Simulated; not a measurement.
# TiSn3O8: a closer look at a trial structure, part 3 of 4

This session takes a relaxed cell of TiSn3O8 and sets out to compute bands, density of states and charges, tighten the relaxation and compute its phonons.

DFT PBE, scalar-relativistic, plane waves, PAW. Earlier steps stand in the parts before.

### Step 5. Relaxing to 0.001 eV/Å, on the response runs' mesh and smearing

input.yaml

```yaml
crystal:
  lattice:
    - [3.3756221682, -3.3811154644, 0.0]
    - [3.3756221682, 3.3811154644, 0.0]
    - [0.0, 0.0, 6.3608320329]
  atoms:
    - { symbol: Ti, position: [0.0, 0.0, 0.0] }
    - { symbol: Sn, position: [0.0, 0.0, 0.5] }
    - { symbol: Sn, position: [0.5, 0.5, 0.2453262566] }
    - { symbol: Sn, position: [0.5, 0.5, 0.7546737434] }
    - { symbol: O, position: [0.7030294153, 0.7030294153, 0.0] }
    - { symbol: O, position: [0.6937742259, 0.6937742259, 0.5] }
    - { symbol: O, position: [0.8103870354, 0.1896129646, 0.238358158] }
    - { symbol: O, position: [0.8103870354, 0.1896129646, 0.761641842] }
    - { symbol: O, position: [0.2969705847, 0.2969705847, 0.0] }
    - { symbol: O, position: [0.3062257741, 0.3062257741, 0.5] }
    - { symbol: O, position: [0.1896129646, 0.8103870354, 0.238358158] }
    - { symbol: O, position: [0.1896129646, 0.8103870354, 0.761641842] }
basis:
  ecutwfc: 420
kpoints:
  mp_grid: { grid: [6, 6, 4] }
hamiltonian:
  xc: pbe
scf:
  occupations: { method: fixed }
output:
  forces: true
  stress: true
  eigenvalues: true
relax:
  adjacent_minimum: "off"
  f_tol: 0.001
  max_steps: 60
  cell: { stress_tol: 0.01 }
```

Started as:

```
> dft run input.yaml --threads 4 --pin off --max-ram 8192MiB --backend cpu --events-out ev --progress --plain --runs-dir out
```

The program printed:

```text
Warning: RAYON_NUM_THREADS=4 ignored (pool sized by the plan → 4); use --threads N
Engine: dft, aarch64-unknown-linux-gnu
Pseudopotentials: kind: paw
Pseudopotential: Ti, paw, valence charge 12, recommended cutoff 420 eV (normal), Ti.paw
Pseudopotential: Sn, paw, valence charge 14, recommended cutoff 420 eV (normal), Sn.paw
Pseudopotential: O, paw, valence charge 6, recommended cutoff 420 eV (normal), O.paw
Functional definition: PBE
  parameter kappa = 0.804
  parameter beta = 0.06672455060314922
  exchange = pbe_x(kappa = kappa, mu = beta*pi^2/3)
  correlation = pbe_c(beta = beta)
Crystal: 12 atoms, lattice volume = 145.197 Å³
Basis set: ecut = 420 eV, 2829 PW (Γ), exchange–correlation on 64×64×90 points (8 copies of the dense FFT grid, shifted against one another)
Bands: 63, of which v1, the nominal top of the filled ones, is band 51 counted from 1 (50 counted from 0)
Symmetry: 8 space group operations
Space group: Cmmm (ITA 65), of the structure as read, at distance tolerance 5.3e-5 Å
k-points: 39 of 144
Non-local potential: Ti, projectors of the file, l = 0: 3, l = 1: 2, l = 2: 3, l = 3: 1
Non-local potential: Sn, projectors of the file, l = 0: 2, l = 1: 2, l = 2: 2, l = 3: 2
Non-local potential: O, projectors of the file, l = 0: 2, l = 1: 2, l = 2: 1
PAW form: soft (Blöchl's): semilocal exchange-correlation on the pseudo side does not see the compensation charge
PAW one-centre angular grid: Ti, 590 points (default); XC on 64 Gauss nodes
PAW one-centre angular grid: Sn, 590 points (default); XC on 64 Gauss nodes
PAW one-centre angular grid: O, 110 points (default); XC on 64 Gauss nodes
Initial density: superposition of atomic densities (neutral atoms: chi_scale 0, normalization atom), corrected by the library's trained network
Initial wavefunctions: pseudopotential atomic-orbital guess
Functional: x = pbe(κ = 0.804, μ = 0.2195149727645171), c = pbe(β = 0.06672455060314922)
SCF iter   1: F=—  HF=-25115.339070 eV  |F-HF|=—  |Δ(HF+E_count)|=         —  Δρ=3.47e-3  dr2=1.70e-2  ethr=1.77e-3  ⟨swp⟩=4.3  Hψ=9056  notcnv=0  defer=356
preconditioner: auto → Resta (q_TF=auto, 2.572 Å⁻¹)  ε∞=4.3  [insulator: Δε(μ)=1.802 eV  Ē_g=16.427 eV  n_scr=36 (ndim 8)  ℏωp=29.9 eV  f_vac=0.033  ε∞_Penn≈4.3]
SCF iter   2: F=—  HF=-25115.338368 eV  |F-HF|=—  |Δ(HF+E_count)|=   7.02e-4  Δρ=1.93e-3  dr2=2.92e-3  ethr=1.67e-5  ⟨swp⟩=2.2  Hψ=3793  notcnv=0  defer=388
SCF iter   3: F=—  HF=-25115.338337 eV  |F-HF|=—  |Δ(HF+E_count)|=   3.09e-5  Δρ=8.85e-4  dr2=9.28e-4  ethr=2.86e-6  ⟨swp⟩=2.0  Hψ=3176  notcnv=0  defer=389
SCF iter   4: F=—  HF=-25115.338443 eV  |F-HF|=—  |Δ(HF+E_count)|=   1.06e-4  Δρ=3.87e-4  dr2=2.57e-4  ethr=9.09e-7  ⟨swp⟩=2.0  Hψ=3261  notcnv=0  defer=390
SCF iter   5: F=—  HF=-25115.338410 eV  |F-HF|=—  |Δ(HF+E_count)|=   3.31e-5  Δρ=1.28e-4  dr2=1.37e-5  ethr=2.52e-7  ⟨swp⟩=2.1  Hψ=3164  notcnv=0  defer=320
SCF iter   6: F=—  HF=-25115.338487 eV  |F-HF|=—  |Δ(HF+E_count)|=   7.65e-5  Δρ=5.03e-5  dr2=2.93e-6  ethr=1.34e-8  ⟨swp⟩=2.6  Hψ=3732  notcnv=0  defer=215
SCF iter   7: F=—  HF=-25115.338486 eV  |F-HF|=—  |Δ(HF+E_count)|=   4.13e-7  Δρ=1.72e-5  dr2=3.24e-7  ethr=2.87e-9  ⟨swp⟩=2.0  Hψ=3421  notcnv=0  defer=215
SCF iter   8: F=-25115.338486 eV  HF=-25115.338486 eV  |F-HF|=3.26e-8  |Δ(HF+E_count)|=   8.82e-8  Δρ=7.74e-6  dr2=7.34e-8  ethr=9.80e-11  ⟨swp⟩=12.5  Hψ=12667  notcnv=0
SCF 1 converged in 8 iterations: F = -25115.338486 eV  dr2 = 7.34e-8
relax step   1: F+E_penalty+E_count = -25115.33848633 eV  Δ(F+E_penalty+E_count) = +0.000e0 eV  max|allowed force component| = 6.002e-3 eV/Å  Δτ_max = 0.0000 Å  P = -0.002 GPa  Ω = 145.197 Å³  (8 SCF iters, dr2 threshold 1.00e-7 eV, accepted)
Crystal: 12 atoms, lattice volume = 145.193 Å³
Initial density: handed on by an earlier stage of this run
Initial wavefunctions: those handed on with the density
iter 1 solved again at ethr=4.98e-10 eV; its pass at ethr=3.10e-3 eV (dr2=5.08e-7 eV) is discarded
SCF iter   1: F=—  HF=-25115.338444 eV  |F-HF|=—  |Δ(HF+E_count)|=         —  Δρ=2.48e-5  dr2=5.27e-7  ethr=4.98e-10  ⟨swp⟩=2.0  Hψ=8775  notcnv=0
preconditioner: auto → Resta (q_TF=auto, 2.572 Å⁻¹)  ε∞=4.3  [insulator: Δε(μ)=1.757 eV  Ē_g=16.413 eV  n_scr=36 (ndim 8)  ℏωp=29.9 eV  f_vac=0.034  ε∞_Penn≈4.3]
SCF iter   2: F=—  HF=-25115.338511 eV  |F-HF|=—  |Δ(HF+E_count)|=   6.64e-5  Δρ=1.31e-5  dr2=1.39e-7  ethr=4.98e-10  ⟨swp⟩=2.0  Hψ=4116  notcnv=0
SCF iter   3: F=—  HF=-25115.338511 eV  |F-HF|=—  |Δ(HF+E_count)|=   2.25e-8  Δρ=6.16e-6  dr2=6.68e-8  ethr=1.36e-10  ⟨swp⟩=2.8  Hψ=4094  notcnv=0
SCF iter   4: F=—  HF=-25115.338511 eV  |F-HF|=—  |Δ(HF+E_count)|=   1.16e-8  Δρ=1.46e-6  dr2=3.35e-9  ethr=6.55e-11  ⟨swp⟩=2.1  Hψ=3125  notcnv=0
SCF iter   5: F=-25115.338511 eV  HF=-25115.338511 eV  |F-HF|=4.73e-10  |Δ(HF+E_count)|=  1.02e-10  Δρ=8.24e-7  dr2=8.10e-10  ethr=2.21e-12  ⟨swp⟩=9.0  Hψ=11526  notcnv=0
SCF 2 converged in 5 iterations: F = -25115.338511 eV  dr2 = 8.10e-10
relax step   2: F+E_penalty+E_count = -25115.33851058 eV  Δ(F+E_penalty+E_count) = -2.425e-5 eV  max|allowed force component| = 3.021e-3 eV/Å  Δτ_max = 0.0002 Å  P = -0.001 GPa  Ω = 145.193 Å³  energy of the carried Pulay correction = +2.078e-5 eV  (5 SCF iters, dr2 threshold 2.25e-9 eV, accepted)
Crystal: 12 atoms, lattice volume = 145.186 Å³
iter 1 solved again at ethr=8.55e-10 eV; its pass at ethr=3.10e-3 eV (dr2=8.72e-7 eV) is discarded
SCF iter   1: F=—  HF=-25115.338482 eV  |F-HF|=—  |Δ(HF+E_count)|=         —  Δρ=3.12e-5  dr2=1.04e-6  ethr=8.55e-10  ⟨swp⟩=2.3  Hψ=8868  notcnv=0
preconditioner: auto → Resta (q_TF=auto, 2.572 Å⁻¹)  ε∞=4.3  [insulator: Δε(μ)=1.757 eV  Ē_g=16.413 eV  n_scr=36 (ndim 8)  ℏωp=29.9 eV  f_vac=0.033  ε∞_Penn≈4.3]
SCF iter   2: F=—  HF=-25115.338548 eV  |F-HF|=—  |Δ(HF+E_count)|=   6.59e-5  Δρ=1.60e-5  dr2=2.62e-7  ethr=8.55e-10  ⟨swp⟩=2.0  Hψ=4116  notcnv=0
SCF iter   3: F=—  HF=-25115.338548 eV  |F-HF|=—  |Δ(HF+E_count)|=   4.48e-8  Δρ=9.53e-6  dr2=1.23e-7  ethr=2.57e-10  ⟨swp⟩=2.0  Hψ=3312  notcnv=0
SCF iter   4: F=—  HF=-25115.338548 eV  |F-HF|=—  |Δ(HF+E_count)|=   2.29e-8  Δρ=2.12e-6  dr2=5.24e-9  ethr=1.21e-10  ⟨swp⟩=2.0  Hψ=3088  notcnv=0
SCF iter   5: F=—  HF=-25115.338548 eV  |F-HF|=—  |Δ(HF+E_count)|=  5.09e-11  Δρ=1.05e-6  dr2=1.40e-9  ethr=5.13e-12  ⟨swp⟩=2.0  Hψ=3975  notcnv=0
SCF iter   6: F=-25115.338548 eV  HF=-25115.338548 eV  |F-HF|=3.64e-11  |Δ(HF+E_count)|=  2.91e-11  Δρ=3.10e-7  dr2=9.50e-11  ethr=1.00e-12  ⟨swp⟩=9.4  Hψ=11369  notcnv=0
SCF 3 converged in 6 iterations: F = -25115.338548 eV  dr2 = 9.50e-11
relax step   3: F+E_penalty+E_count = -25115.33854770 eV  Δ(F+E_penalty+E_count) = -3.712e-5 eV  max|allowed force component| = 8.487e-4 eV/Å  Δτ_max = 0.0002 Å  P = +0.000 GPa  Ω = 145.186 Å³  energy of the carried Pulay correction = +5.583e-5 eV  (6 SCF iters, dr2 threshold 7.85e-10 eV, accepted)
Initial wavefunctions: pseudopotential atomic-orbital guess (no wavefunctions were taken with the density)
iter 1 solved again at ethr=8.22e-8 eV; its pass at ethr=3.10e-3 eV (dr2=8.38e-5 eV) is discarded
SCF iter   1: F=—  HF=-25115.338403 eV  |F-HF|=—  |Δ(HF+E_count)|=         —  Δρ=3.82e-6  dr2=7.45e-9  ethr=8.22e-8  ⟨swp⟩=3.4  Hψ=14886  notcnv=0  defer=390
eigensolver tolerance schedule: the retry pair's looser diagonalisation over-reported the residual by 11259.35 of it (diagonalisation noise at 0.43 of the residual, at the tolerance the schedule requests for it); recorded, not acted on — ethr = c·dr2/N_el stays at c = 1.0e-1
preconditioner: auto → Resta (q_TF=auto, 2.572 Å⁻¹)  ε∞=4.3  [insulator: Δε(μ)=1.757 eV  Ē_g=16.416 eV  n_scr=36 (ndim 8)  ℏωp=29.9 eV  f_vac=0.033  ε∞_Penn≈4.3]
SCF iter   2: F=—  HF=-25115.338467 eV  |F-HF|=—  |Δ(HF+E_count)|=   6.44e-5  Δρ=2.45e-6  dr2=6.03e-9  ethr=7.30e-12  ⟨swp⟩=4.0  Hψ=6116  notcnv=0  defer=367
SCF iter   3: F=—  HF=-25115.338467 eV  |F-HF|=—  |Δ(HF+E_count)|=  7.20e-10  Δρ=1.29e-6  dr2=1.02e-9  ethr=5.91e-12  ⟨swp⟩=2.1  Hψ=3015  notcnv=0  defer=367
SCF iter   4: F=—  HF=-25115.338467 eV  |F-HF|=—  |Δ(HF+E_count)|=  4.51e-10  Δρ=5.95e-7  dr2=2.11e-10  ethr=1.00e-12  ⟨swp⟩=2.0  Hψ=3095  notcnv=0  defer=367
SCF iter   5: F=—  HF=-25115.338467 eV  |F-HF|=—  |Δ(HF+E_count)|=  1.75e-10  Δρ=2.18e-7  dr2=7.21e-11  ethr=1.00e-12  ⟨swp⟩=1.4  Hψ=2327  notcnv=0  defer=367
SCF iter   6: F=-25115.338467 eV  HF=-25115.338467 eV  |F-HF|=3.64e-12  |Δ(HF+E_count)|=  3.64e-12  Δρ=5.38e-8  dr2=3.66e-12  ethr=1.00e-12  ⟨swp⟩=13.4  Hψ=15574  notcnv=0
SCF 4 converged in 6 iterations: F = -25115.338467 eV  dr2 = 3.66e-12
relax step   4: F+E_penalty+E_count = -25115.33846726 eV  Δ(F+E_penalty+E_count) = +8.044e-5 eV  max|allowed force component| = 8.510e-4 eV/Å  Δτ_max = 0.0000 Å  P = -0.000 GPa  Ω = 145.186 Å³  stress off target by 2.27e-2 GPa  SCF on the basis re-selected at this cell (its energy is not comparable with the rows above)  (6 SCF iters)
basis re-selected at this cell: Δ(F+E_penalty+E_count) = +8.044e-5 eV, ΔP = -0.001 GPa vs the last step (what re-selecting the basis moved, of the pressure what is left beyond the Pulay correction that the steps carried, after the strain that the cell walked since its last selection, with what the two solves' SCF thresholds leave and, on support functions, any second-order correction that the steps lacked; it is no measure of the basis error at this ecutwfc). This SCF's stress stands 2.27e-2 GPa from its target on what of the cell is left free (relax.cell.stress_tol is 1.00e-2 GPa) and its largest allowed force component is 8.51e-4 eV/Å (relax.f_tol is 1.00e-3 eV/Å): not within both, so this SCF does not close the relaxation
Crystal: 12 atoms, lattice volume = 145.190 Å³
iter 1 solved again at ethr=3.63e-10 eV; its pass at ethr=3.10e-3 eV (dr2=3.70e-7 eV) is discarded
SCF iter   1: F=—  HF=-25115.338379 eV  |F-HF|=—  |Δ(HF+E_count)|=         —  Δρ=2.00e-5  dr2=3.70e-7  ethr=3.63e-10  ⟨swp⟩=3.0  Hψ=9789  notcnv=0  defer=20
SCF iter   2: F=—  HF=-25115.338445 eV  |F-HF|=—  |Δ(HF+E_count)|=   6.65e-5  Δρ=9.52e-6  dr2=9.65e-8  ethr=3.62e-10  ⟨swp⟩=2.0  Hψ=4116  notcnv=0  defer=20
SCF iter   3: F=—  HF=-25115.338445 eV  |F-HF|=—  |Δ(HF+E_count)|=   5.38e-9  Δρ=5.63e-6  dr2=3.46e-8  ethr=9.46e-11  ⟨swp⟩=2.0  Hψ=3020  notcnv=0  defer=20
SCF iter   4: F=—  HF=-25115.338445 eV  |F-HF|=—  |Δ(HF+E_count)|=   1.01e-9  Δρ=1.84e-6  dr2=4.58e-9  ethr=3.40e-11  ⟨swp⟩=2.0  Hψ=3124  notcnv=0  defer=20
SCF iter   5: F=-25115.338445 eV  HF=-25115.338445 eV  |F-HF|=4.37e-11  |Δ(HF+E_count)|=  1.89e-10  Δρ=6.57e-7  dr2=4.90e-10  ethr=1.27e-12  ⟨swp⟩=9.4  Hψ=12002  notcnv=0
SCF 5 converged in 5 iterations: F = -25115.338445 eV  dr2 = 4.90e-10
relax step   5: F+E_penalty+E_count = -25115.33844519 eV  Δ(F+E_penalty+E_count) = +2.207e-5 eV  max|allowed force component| = 6.289e-4 eV/Å  Δτ_max = 0.0000 Å  P = +0.000 GPa  Ω = 145.190 Å³  energy of the carried Pulay correction = -2.357e-5 eV  (5 SCF iters, dr2 threshold 1.29e-9 eV, accepted)
iter 1 solved again at ethr=8.37e-8 eV; its pass at ethr=3.10e-3 eV (dr2=8.54e-5 eV) is discarded
SCF iter   1: F=—  HF=-25115.338354 eV  |F-HF|=—  |Δ(HF+E_count)|=         —  Δρ=3.46e-6  dr2=7.40e-9  ethr=8.37e-8  ⟨swp⟩=3.3  Hψ=14884  notcnv=0  defer=390
eigensolver tolerance schedule: the retry pair's looser diagonalisation over-reported the residual by 11545.86 of it (diagonalisation noise at 0.45 of the residual, at the tolerance the schedule requests for it); recorded, not acted on — ethr = c·dr2/N_el stays at c = 1.0e-1
preconditioner: auto → Resta (q_TF=auto, 2.572 Å⁻¹)  ε∞=4.3  [insulator: Δε(μ)=1.757 eV  Ē_g=16.416 eV  n_scr=36 (ndim 8)  ℏωp=29.9 eV  f_vac=0.034  ε∞_Penn≈4.3]
SCF iter   2: F=—  HF=-25115.338420 eV  |F-HF|=—  |Δ(HF+E_count)|=   6.64e-5  Δρ=2.40e-6  dr2=5.49e-9  ethr=7.25e-12  ⟨swp⟩=4.0  Hψ=6134  notcnv=0  defer=367
SCF iter   3: F=—  HF=-25115.338420 eV  |F-HF|=—  |Δ(HF+E_count)|=  7.24e-10  Δρ=1.25e-6  dr2=9.60e-10  ethr=5.38e-12  ⟨swp⟩=2.1  Hψ=3055  notcnv=0  defer=367
SCF iter   4: F=—  HF=-25115.338420 eV  |F-HF|=—  |Δ(HF+E_count)|=  3.57e-10  Δρ=5.36e-7  dr2=1.97e-10  ethr=1.00e-12  ⟨swp⟩=2.3  Hψ=3442  notcnv=0  defer=367
SCF iter   5: F=—  HF=-25115.338420 eV  |F-HF|=—  |Δ(HF+E_count)|=  1.31e-10  Δρ=1.98e-7  dr2=6.11e-11  ethr=1.00e-12  ⟨swp⟩=1.4  Hψ=2343  notcnv=0  defer=367
SCF iter   6: F=—  HF=-25115.338420 eV  |F-HF|=—  |Δ(HF+E_count)|=  3.64e-12  Δρ=9.08e-8  dr2=9.20e-12  ethr=1.00e-12  ⟨swp⟩=1.2  Hψ=2251  notcnv=0  defer=367
SCF iter   7: F=-25115.338420 eV  HF=-25115.338420 eV  |F-HF|=0.00e0  |Δ(HF+E_count)|=  3.64e-12  Δρ=6.00e-8  dr2=2.42e-12  ethr=1.00e-12  ⟨swp⟩=13.5  Hψ=14189  notcnv=0
SCF 6 converged in 7 iterations: F = -25115.338420 eV  dr2 = 2.42e-12
relax step   6: F+E_penalty+E_count = -25115.33842014 eV  Δ(F+E_penalty+E_count) = +2.505e-5 eV  max|allowed force component| = 6.466e-4 eV/Å  Δτ_max = 0.0000 Å  P = +0.000 GPa  Ω = 145.190 Å³  stress off target by 6.03e-3 GPa  SCF on the basis re-selected at this cell (its energy is not comparable with the rows above)  (7 SCF iters)
basis re-selected at this cell: Δ(F+E_penalty+E_count) = +2.505e-5 eV, ΔP = -0.000 GPa vs the last step (what re-selecting the basis moved, of the pressure what is left beyond the Pulay correction that the steps carried, after the strain that the cell walked since its last selection, with what the two solves' SCF thresholds leave and, on support functions, any second-order correction that the steps lacked; it is no measure of the basis error at this ecutwfc). This SCF's stress stands 6.03e-3 GPa from its target on what of the cell is left free (relax.cell.stress_tol is 1.00e-2 GPa) and its largest allowed force component is 6.47e-4 eV/Å (relax.f_tol is 1.00e-3 eV/Å): within both
SCF converged after 7 iterations
Free energy (F): -25115.338420 eV
Harris-Foulkes:  -25115.338420 eV  (|F-HF|=0.00e0)
Internal energy: -25115.338420 eV  (E = F + TS)
E sigma→0 (E₀):  -25115.338420 eV
Fermi energy:    8.815834 eV
--- Per-component energies (eV) ---
  E_band       = -435.105836
  E_kinetic    = 2238.197191
  E_local      = -5999.988789  (includes V_loc(G=0)·N_el)
  E_nonlocal   = 298.693304
  E_hartree    = 2876.288517
  E_xc         = -1825.907359
  E_vxc        = -1154.019079  (∫ρ·V_xc dr)
  E_paw        = -14752.772312  (= ΣΔE_a)
  E_vpaw       = -1570.585433  (= ΣTr[D̂ρ^β])
  E_aug_tail   = 0.019898  (compensation charges beyond the density's cutoff)
  E_ewald      = -7949.868871
  E_smearing   = -0.000000  (= −TS)
  E_closure    = 0.000000  (closes the sum)
  Σ components = -25115.338420   (vs F -25115.338420, Δ=0.00e0)
--- Forces (eV/Å), atoms counted from 1 ---
  atom   1  Ti     0.00000000     0.00000000     0.00000000
  atom   2  Sn     0.00000000     0.00000000     0.00000000
  atom   3  Sn     0.00000000    -0.00000000    -0.00057192
  atom   4  Sn     0.00000000     0.00000000     0.00057192
  atom   5  O     -0.00004228     0.00000000    -0.00000000
  atom   6  O     -0.00064664     0.00000000    -0.00000000
  atom   7  O      0.00000000     0.00008691    -0.00001662
  atom   8  O      0.00000000     0.00008691     0.00001662
  atom   9  O      0.00004228    -0.00000000     0.00000000
  atom  10  O      0.00064664    -0.00000000     0.00000000
  atom  11  O     -0.00000000    -0.00008691    -0.00001662
  atom  12  O      0.00000000    -0.00008691     0.00001662
  max |Σ_I F_I| component: 6.94e-18 eV/Å
--- Stress (GPa, compression-positive) ---
        0.005691       0.000000       0.000000
        0.000000      -0.006032       0.000000
        0.000000       0.000000       0.001532
  P = ⅓ Tr σ = 0.0004 GPa (0.004 kbar)
--- Band table (eV; the first three rows and the last of 39) ---
  k-point 0: bands = ["-48.1415", "-24.4322", "-24.3772", "-24.2814", "-12.2362", "-12.1479", "-11.8227", "-11.6690", "-11.6290", "-11.4492", "-11.4246", "-11.4151", "-11.3809", "-11.3328", "-11.3290", "-11.2737", "-11.2617", "-11.2282", "-11.2150", "-9.8154", "-8.5127", "-8.2322", "-7.9685", "-7.8766", "-7.4382", "-6.9417", "-6.7422", "0.8262", "1.8985", "3.3853", "4.4225", "4.5173", "4.9347", "4.9458", "5.0861", "5.1439", "5.3324", "5.6675", "5.9138", "5.9328", "6.8937", "6.9055", "6.9219", "7.0141", "7.2728", "7.3128", "7.5509", "7.6013", "8.1297", "8.1562", "8.8158", "10.6754", "10.9943", "11.9027", "12.0284", "13.6013", "14.2934", "14.4840", "15.0269", "15.2848", "15.7691", "18.3928", "18.5598"]
  k-point 1: bands = ["-48.1415", "-24.4326", "-24.3773", "-24.2814", "-12.1917", "-12.0612", "-11.8165", "-11.7444", "-11.5606", "-11.5531", "-11.4437", "-11.4011", "-11.3805", "-11.3404", "-11.3148", "-11.2731", "-11.2627", "-11.2596", "-11.2429", "-9.7174", "-8.8841", "-8.0282", "-7.9742", "-7.7022", "-7.3424", "-6.9435", "-6.9180", "0.8370", "1.8699", "3.6588", "4.4016", "4.7571", "4.8200", "5.0606", "5.1277", "5.1342", "5.4209", "5.4412", "5.9740", "6.3182", "6.4526", "6.4591", "6.7161", "6.7677", "6.8420", "7.5643", "7.6440", "7.7585", "8.1474", "8.1872", "8.7038", "11.0992", "11.3956", "11.8899", "12.0004", "13.4951", "13.8608", "14.3539", "15.0384", "15.9214", "16.4331", "17.7202", "18.4032"]
  k-point 2: bands = ["-48.1415", "-24.4330", "-24.3773", "-24.2814", "-12.1361", "-11.8330", "-11.8256", "-11.8103", "-11.8068", "-11.5075", "-11.4379", "-11.3802", "-11.3537", "-11.3466", "-11.3424", "-11.2864", "-11.2724", "-11.2719", "-11.2637", "-9.5062", "-9.2650", "-8.0488", "-7.7261", "-7.5398", "-7.2696", "-7.1947", "-6.9455", "0.8537", "1.8404", "3.9698", "4.4374", "4.6363", "4.8919", "5.1749", "5.4743", "5.5366", "5.5561", "5.5691", "5.6781", "5.6836", "5.9846", "6.1492", "6.5264", "6.5434", "6.8976", "7.5543", "7.6920", "8.1611", "8.1834", "8.1895", "8.4694", "11.2385", "11.8770", "11.9750", "12.2601", "13.0846", "13.5701", "14.2450", "15.0576", "17.0662", "17.2158", "17.4458", "17.4965"]
  k-point 38: bands = ["-48.1415", "-24.4327", "-24.3783", "-24.2828", "-11.9915", "-11.8400", "-11.8348", "-11.8342", "-11.8225", "-11.8172", "-11.4252", "-11.3679", "-11.3592", "-11.3438", "-11.3381", "-11.2877", "-11.2732", "-11.2661", "-11.2639", "-8.8068", "-8.4109", "-8.1454", "-7.9062", "-7.8370", "-7.8187", "-7.3635", "-7.2796", "1.5571", "1.9602", "2.4418", "4.0151", "4.1405", "4.5834", "5.0364", "5.2942", "5.4341", "5.4786", "5.8295", "6.1269", "6.3123", "6.5421", "6.6984", "6.9924", "7.1228", "7.1663", "7.7302", "7.9895", "7.9975", "8.0125", "8.0574", "8.0790", "11.4292", "11.5394", "11.9486", "12.3984", "13.2862", "13.7681", "13.9001", "15.0994", "17.2699", "17.3748", "17.7920", "17.9998"]
--- Relaxed structure (4 steps of the walk, 4 accepted, 2 SCFs on fresh bases) ---
  F+E_penalty+E_count = -25115.33842014 eV   max|allowed force component| = 6.466e-4 eV/Å   (the final SCF, on the basis selected at the relaxed cell)
  cell:  # Å, volume = 145.1897 Å³
    - [3.375345387051392, -3.381287862147067, 0.0]
    - [3.375345387051392, 3.381287862147067, 0.0]
    - [0.0, 0.0, 6.360706843530974]
  atoms:
    - { symbol: Ti, position: [-1.4948317505207819e-21, -1.1608067002387003e-21, -1.3316386014804498e-22] }
    - { symbol: Sn, position: [-1.4948317505207802e-21, -1.1608067002386986e-21, 0.5] }
    - { symbol: Sn, position: [0.5, 0.5, 0.24532128443536047] }
    - { symbol: Sn, position: [0.5, 0.5, 0.7546787155646394] }
    - { symbol: O, position: [0.7030790786189189, 0.7030790786189189, -1.3316386014804498e-22] }
    - { symbol: O, position: [0.6937910279073692, 0.6937910279073692, 0.5] }
    - { symbol: O, position: [0.8103552277865016, 0.1896447722134983, 0.23836811359809001] }
    - { symbol: O, position: [0.8103552277865016, 0.1896447722134983, 0.7616318864019099] }
    - { symbol: O, position: [0.2969209213810812, 0.2969209213810812, -1.3316386014804498e-22] }
    - { symbol: O, position: [0.3062089720926308, 0.3062089720926308, 0.5] }
    - { symbol: O, position: [0.1896447722134983, 0.8103552277865016, 0.23836811359809001] }
    - { symbol: O, position: [0.1896447722134983, 0.8103552277865016, 0.7616318864019099] }
```

Run time: 41 s. Hardware: 4 threads of Arm Neoverse V1, shared host; peak memory 0.71 GiB.

The steps of the relaxation:

```csv
step,E - E(step 1) (eV/cell),largest force component (eV/Å),pressure (GPa),volume (Å³)
1,0.0000,0.0060,0.00,145.20
2,0.0000,0.0030,0.00,145.19
3,-0.0001,0.0008,0.00,145.19
4,0.0000,0.0009,0.00,145.19
5,0.0000,0.0006,0.00,145.19
6,0.0001,0.0006,0.00,145.19
```

Step 1 is the start. Steps 4, 6 each repeat the geometry before them on a plane-wave basis chosen anew, so the energy can jump there without any move.

Lengths and angles in the start's conventional setting:

|  | before | after | change |
| --- | --- | --- | --- |
| a (Å) | 6.751 | 6.751 | 0.0 % |
| b (Å) | 6.762 | 6.763 | 0.0 % |
| c (Å) | 6.361 | 6.361 | 0.0 % |
| volume (Å³/atom) | 12.10 | 12.10 | 0.0 % |
| shortest distance (Å) | 1.986 | 1.986 | 0.0 % |
| space group (0.01 Å) | Cmmm | Cmmm | same |

Forces and stress were held to the start's 8 operations: a distortion of lower symmetry was not tested.

(Part 3 of 4 ends here.)
